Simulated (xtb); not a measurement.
# C3H5BS (SMILES BC1=C(C)S1), step by step, part 2 of 2

xtb 6.7.1 later snapshot.

## Step 3: An optimisation with harmonic vibrations at GFN2-xTB (run 4)

The input, .CHRG:

```
0
```

The input, .UHF:

```
0
```

The input, geom.xyz:

```xyz
10

B     -1.53160000     1.31695000    -0.90907000
C     -0.31053000     0.52651000    -0.66111000
C      0.57566000    -0.25881000    -0.08995000
C      0.92100000    -1.07795000     1.07210000
S      1.38219000     0.12317000    -1.57917000
H     -2.34174000     1.28414000    -0.06386000
H     -1.68442000     1.93596000    -1.88660000
H      1.90824000    -1.51977000     0.95648000
H      0.90050000    -0.46072000     1.97046000
H      0.18071000    -1.86948000     1.19072000
```

The run is started by

```
$ xtb geom.xyz --gfn 2 --ohess tight > run.log
```

The program printed, cut to the lines that bear on the results:

```text
* xtb version 6.7.1
[...]
          :  # basis functions                  31          :
[...]
          :  # electrons                        26          :
[...]
          :  Hamiltonian                  GFN2-xTB          :
[...]
          :  net charge                          0          :
          :  unpaired electrons                  0          :
[...]
   *** convergence criteria satisfied after 13 iterations ***
[...]
   *** GEOMETRY OPTIMIZATION CONVERGED AFTER 1 ITERATIONS ***
[...]
   *** convergence criteria satisfied after 3 iterations ***
[...]
         ::                     SUMMARY                     ::
         :::::::::::::::::::::::::::::::::::::::::::::::::::::
         :: total energy             -13.371922538891 Eh    ::
         :: gradient norm              0.000796999968 Eh/a0 ::
         :: HOMO-LUMO gap              1.749221078095 eV    ::
         ::.................................................::
         :: SCC energy               -13.561696547410 Eh    ::
         :: -> isotropic ES            0.025046082992 Eh    ::
         :: -> anisotropic ES          0.002567994153 Eh    ::
         :: -> anisotropic XC          0.007914111324 Eh    ::
         :: -> dispersion             -0.005836113939 Eh    ::
         :: repulsion energy           0.189774008519 Eh    ::
         :: add. restraining           0.000000000000 Eh    ::
         :: total charge              -0.000000000000 e     ::
         :::::::::::::::::::::::::::::::::::::::::::::::::::::
[...]
        13        2.0000           -0.3554637              -9.6727 (HOMO)
        14                         -0.2911810              -7.9234 (LUMO)
[...]
molecular dipole:
                 x           y           z       tot (Debye)
 q only:       -0.150      -0.464       0.994
   full:       -0.155      -0.562       1.179       3.343
molecular quadrupole (traceless):
[...]
          | TOTAL ENERGY              -13.371922538887 Eh   |
          | TOTAL ENTHALPY            -13.297524607549 Eh   |
          | TOTAL FREE ENERGY         -13.333811218701 Eh   |
          | GRADIENT NORM               0.000797280679 Eh/α |
[...]
```

Standard error:

```text
normal termination of xtb
```

It also wrote vibspectrum:

```text
$vibrational spectrum
#  mode     symmetry     wave number   IR intensity    selection rules
#                         cm**(-1)      (km*mol⁻¹)        IR
     1                      -0.00         0.00000          -
     2                      -0.00         0.00000          -
     3                      -0.00         0.00000          -
     4                       0.00         0.00000          -
     5                       0.00         0.00000          -
     6                       0.00         0.00000          -
     7        a            -89.19         0.49706         YES
     8        a            173.67         0.21408         YES
     9        a            184.11         0.14029         YES
    10        a            287.19         0.35754         YES
    11        a            287.33         2.58546         YES
    12        a            405.70         0.91683         YES
    13        a            408.31        13.10147         YES
    14        a            669.62        30.32710         YES
    15        a            776.48       111.23582         YES
    16        a            796.95        12.49924         YES
    17        a            838.79        32.20811         YES
    18        a            985.60         9.85808         YES
    19        a           1066.26        58.01260         YES
    20        a           1102.51        21.85256         YES
    21        a           1217.86        57.97974         YES
    22        a           1375.68        20.38123         YES
    23        a           1438.42         4.51807         YES
    24        a           1440.09         9.00234         YES
    25        a           1809.53       223.55816         YES
    26        a           2617.44       158.40549         YES
    27        a           2678.53        95.41992         YES
    28        a           3001.46         3.02740         YES
    29        a           3011.05         1.56270         YES
    30        a           3041.57         6.25047         YES
$end
```

It took 0.37 s on 1 thread of Arm Neoverse N1, shared host.

## Step 4: What came out

This closing draws on all 2 parts.

```
                                       quantity                 value
       run 1, GFN2-xTB: total energy at the end          -13.36600 Eh
                 run 1, GFN2-xTB: dipole moment                3.10 D
                   run 1, GFN2-xTB: HOMO energy              -9.46 eV
                   run 1, GFN2-xTB: LUMO energy              -8.00 eV
                 run 1, GFN2-xTB: HOMO–LUMO gap               1.46 eV
             run 1, GFN2-xTB: dispersion energy         -15.31 kJ/mol
run 1, GFN2-xTB: mean polarisability (D4 model)            65.3 bohr³
       run 4, GFN2-xTB: total energy at the end          -13.37192 Eh
                 run 4, GFN2-xTB: dipole moment                3.34 D
                   run 4, GFN2-xTB: HOMO energy              -9.67 eV
                   run 4, GFN2-xTB: LUMO energy              -7.92 eV
                 run 4, GFN2-xTB: HOMO–LUMO gap               1.75 eV
             run 4, GFN2-xTB: dispersion energy         -15.32 kJ/mol
    run 4, GFN2-xTB: lowest harmonic wavenumber  89i cm⁻¹ (imaginary)
   run 4, GFN2-xTB: highest harmonic wavenumber             3042 cm⁻¹
```

**Reading.** 1 mode is imaginary (lowest 89i cm⁻¹): a first-order saddle point.
